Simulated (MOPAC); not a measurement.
# Li4F4 ((LiF)4 cube): PM6-DH2X (COSMO chloroform)

Aim: the energy difference between two shapes of Li4F4 ((LiF)4 cube) at PM6-DH2X (COSMO chloroform), from 2 runs. 

Program for the calculation: MOPAC 23.2.5.

7 further runs of the same task are left out: 1 that didn't finish, 6 set aside as unsound or not needed.

## 1. The molecule

The species is Li4F4 (8 atoms), meant as a singlet with charge 0. The shape comes from GFN2-xTB, which is rough for such elements, and wasn't checked as a minimum.

Bond lengths: Li1–F2 1.810 Å, F2–Li3 1.813 Å, Li1–F4 1.810 Å, Li3–F4 1.808 Å, F4–Li5 1.812 Å, Li1–F6 1.811 Å, Li5–F6 1.809 Å, F2–Li7 1.806 Å, F6–Li7 1.812 Å, Li3–F8 1.810 Å, Li5–F8 1.811 Å, Li7–F8 1.812 Å. Some angles: Li1–F2–Li3 84.1°, Li1–F2–Li7 84.3°, Li3–F2–Li7 84.3°, F2–Li1–F4 95.6°, F2–Li1–F6 95.5°, F4–Li1–F6 95.5°, F2–Li3–F4 95.6°, F2–Li3–F8 95.4°, F4–Li3–F8 95.5°, Li1–F4–Li3 84.2°.

## 2. The energy at PM6-DH2X (COSMO chloroform)

File job.mop:

```
pm6-dh2x 1scf itry=50 relscf=0.1 eps=4.71 shift=100 singlet aux(precision=6) threads=1
(LiF)4 cube, PM6-DH2X

Li    0.000000  0    0.000000  0    0.000000  0   0   0   0
F     1.809774  1    0.000000  0    0.000000  0   1   0   0
Li    1.812618  1   84.106800  1    0.000000  0   2   1   0
F     1.808457  1   95.555640  1    5.558230  1   3   2   1
Li    1.812345  1   84.299050  1  -90.294510  1   4   3   2
F     1.809386  1   95.461900  1   90.444860  1   5   4   3
Li    1.806074  1   84.253890  1  -90.359450  1   2   1   4
F     1.810405  1   95.505360  1   90.452050  1   3   4   1
```

The run is started by

```bash
mopac job.mop
```

job.out, cut to the lines that bear on the results:

```text
MOPAC v23.2.5
PM6-DH2X CALCULATION RESULTS
[...]
           Empirical Formula: Li4 F4  =     8 atoms
      MOLECULAR POINT GROUP   :   Td
[...]
          *                 WARNING                   *
          *                                           *
[...]
          *              END OF WARNING               *
          *                                           *
[...]
     SCF FIELD WAS ACHIEVED
[...]
          FINAL HEAT OF FORMATION =       -482.12516 KCAL/MOL =   -2017.21167 KJ/MOL
          VAN DER WAALS AREA      =        133.94 SQUARE ANGSTROMS
          DIELECTRIC ENERGY       =         -0.57215 EV
          COSMO AREA              =        133.94 SQUARE ANGSTROMS
          COSMO VOLUME            =        136.19 CUBIC ANGSTROMS
          IONIZATION POTENTIAL    =         13.389782 EV
          HOMO LUMO ENERGIES (EV) =        -13.390  3.475
          NO. OF FILLED LEVELS    =         16
          MOLECULAR WEIGHT        =        103.7536         POINT GROUP:  Td
[...]
                             CARTESIAN COORDINATES
   1   Li        0.000000000     0.000000000     0.000000000
   2    F        1.809774000     0.000000000     0.000000000
   3   Li        1.623664385     1.803038332     0.000000000
   4    F       -0.176343030     1.793252735     0.174339517
   5   Li       -0.170956680     1.785561954    -1.637981161
   6    F       -0.173894495    -0.016320279    -1.802569995
   7   Li        1.628948951     0.162659845    -1.789622130
   8    F        1.622678354     1.974746482    -1.802243492
           Empirical Formula: Li4 F4  =     8 atoms
      MOLECULAR POINT GROUP   :   Td
[...]
              NET ATOMIC CHARGES AND DIPOLE CONTRIBUTIONS
  ATOM NO.   TYPE          CHARGE      No. of ELECS.   s-Pop       p-Pop
    1         Li           0.861404        0.1386     0.11965     0.01895
    2          F          -0.861186        7.8612     1.97377     5.88742
    3         Li           0.861448        0.1386     0.11962     0.01893
    4          F          -0.861353        7.8614     1.97381     5.88754
    5         Li           0.861541        0.1385     0.11957     0.01889
    6          F          -0.861480        7.8615     1.97384     5.88764
    7         Li           0.861263        0.1387     0.11973     0.01900
    8          F          -0.861637        7.8616     1.97387     5.88777
 DIPOLE           X         Y         Z       TOTAL
 POINT-CHG.    -0.003    -0.002     0.015     0.015
 HYBRID         0.000     0.000    -0.000     0.000
 SUM           -0.003    -0.002     0.014     0.015
[...]
 * JOB ENDED NORMALLY *
[...]
```

Wall time 0.04 s (1 thread of AMD EPYC 9R14 (Zen 4), shared host).

## 3. The distorted shape, same level

File input.mop:

```
PM6-DH2X EPS=4.71 ITRY=50 1SCF RELSCF=0.1 SHIFT=100 AUX(PRECISION=6) THREADS=1
(LiF)4 cube

Li    0.000000  0    0.000000  0    0.000000  0   0   0   0
F     1.842817  1    0.000000  0    0.000000  0   1   0   0
Li    1.896801  1  102.319220  1    0.000000  0   2   1   0
F     1.964283  1   86.734980  1   -6.489260  1   1   2   3
Li    2.229626  1   89.663690  1   88.388050  1   4   1   2
F     1.922195  1   83.761690  1   -3.152240  1   5   4   1
Li    1.660043  1   86.137760  1  -90.385620  1   6   5   4
F     1.809456  1  104.877920  1    5.396760  1   7   6   5
```

The run is started by

```bash
mopac input.mop
```

input.out, cut to the lines that bear on the results:

```text
MOPAC v23.2.5
PM6-DH2X CALCULATION RESULTS
[...]
           Empirical Formula: Li4 F4  =     8 atoms
      MOLECULAR POINT GROUP   :   C1
[...]
     SCF FIELD WAS ACHIEVED
[...]
          FINAL HEAT OF FORMATION =       -472.97987 KCAL/MOL =   -1978.94778 KJ/MOL
          VAN DER WAALS AREA      =        142.17 SQUARE ANGSTROMS
          DIELECTRIC ENERGY       =         -0.77846 EV
          COSMO AREA              =        142.17 SQUARE ANGSTROMS
          COSMO VOLUME            =        147.52 CUBIC ANGSTROMS
          IONIZATION POTENTIAL    =         12.055730 EV
          HOMO LUMO ENERGIES (EV) =        -12.056  3.337
          NO. OF FILLED LEVELS    =         16
          MOLECULAR WEIGHT        =        103.7536         POINT GROUP:  C1
[...]
                             CARTESIAN COORDINATES
   1   Li        0.000000000     0.000000000     0.000000000
   2    F        1.842817000     0.000000000     0.000000000
   3   Li        2.247514908     1.853125370     0.000000000
   4    F        0.111874781     1.948529906     0.221636958
   5   Li        0.173746174     2.183879959    -1.994669515
   6    F        0.163834638     0.261719075    -1.988932090
   7   Li        1.820309786     0.365097345    -1.955082704
   8    F        2.172226645     2.132192847    -1.788772676
           Empirical Formula: Li4 F4  =     8 atoms
      MOLECULAR POINT GROUP   :   C1
[...]
              NET ATOMIC CHARGES AND DIPOLE CONTRIBUTIONS
  ATOM NO.   TYPE          CHARGE      No. of ELECS.   s-Pop       p-Pop
    1         Li           0.890060        0.1099     0.10086     0.00908
    2          F          -0.883312        7.8833     1.97827     5.90504
    3         Li           0.887331        0.1127     0.10194     0.01073
    4          F          -0.917607        7.9176     1.98623     5.93138
    5         Li           0.907180        0.0928     0.08739     0.00543
    6          F          -0.862401        7.8624     1.97451     5.88789
    7         Li           0.853424        0.1466     0.12168     0.02489
    8          F          -0.874674        7.8747     1.97656     5.89812
 DIPOLE           X         Y         Z       TOTAL
 POINT-CHG.    -0.319     0.281    -1.929     1.975
 HYBRID         0.020    -0.002     0.020     0.029
 SUM           -0.298     0.278    -1.908     1.951
[...]
 * JOB ENDED NORMALLY *
[...]
```

Wall time 0.04 s (1 thread of AMD EPYC 9R14 (Zen 4), shared host).

## 4. Summary of results

Level: PM6-DH2X (COSMO chloroform).

| quantity | value |
| --- | --- |
| first shape: dipole moment | 0.01 D |
| first shape: HOMO energy | -13.39 eV |
| first shape: LUMO energy | 3.48 eV |
| first shape: HOMO–LUMO gap | 16.87 eV |
| first shape: heat of formation | -482.1 kcal/mol |
| distorted shape: dipole moment | 1.95 D |
| distorted shape: HOMO energy | -12.06 eV |
| distorted shape: LUMO energy | 3.34 eV |
| distorted shape: HOMO–LUMO gap | 15.39 eV |
| distorted shape: heat of formation | -473.0 kcal/mol |
| energy change with the atoms displaced | 0.397 eV |

What this shows: With the atoms displaced the energy rises by 0.40 eV (9.1 kcal/mol). The first shape isn't relaxed at this level, so the change isn't measured from a minimum.
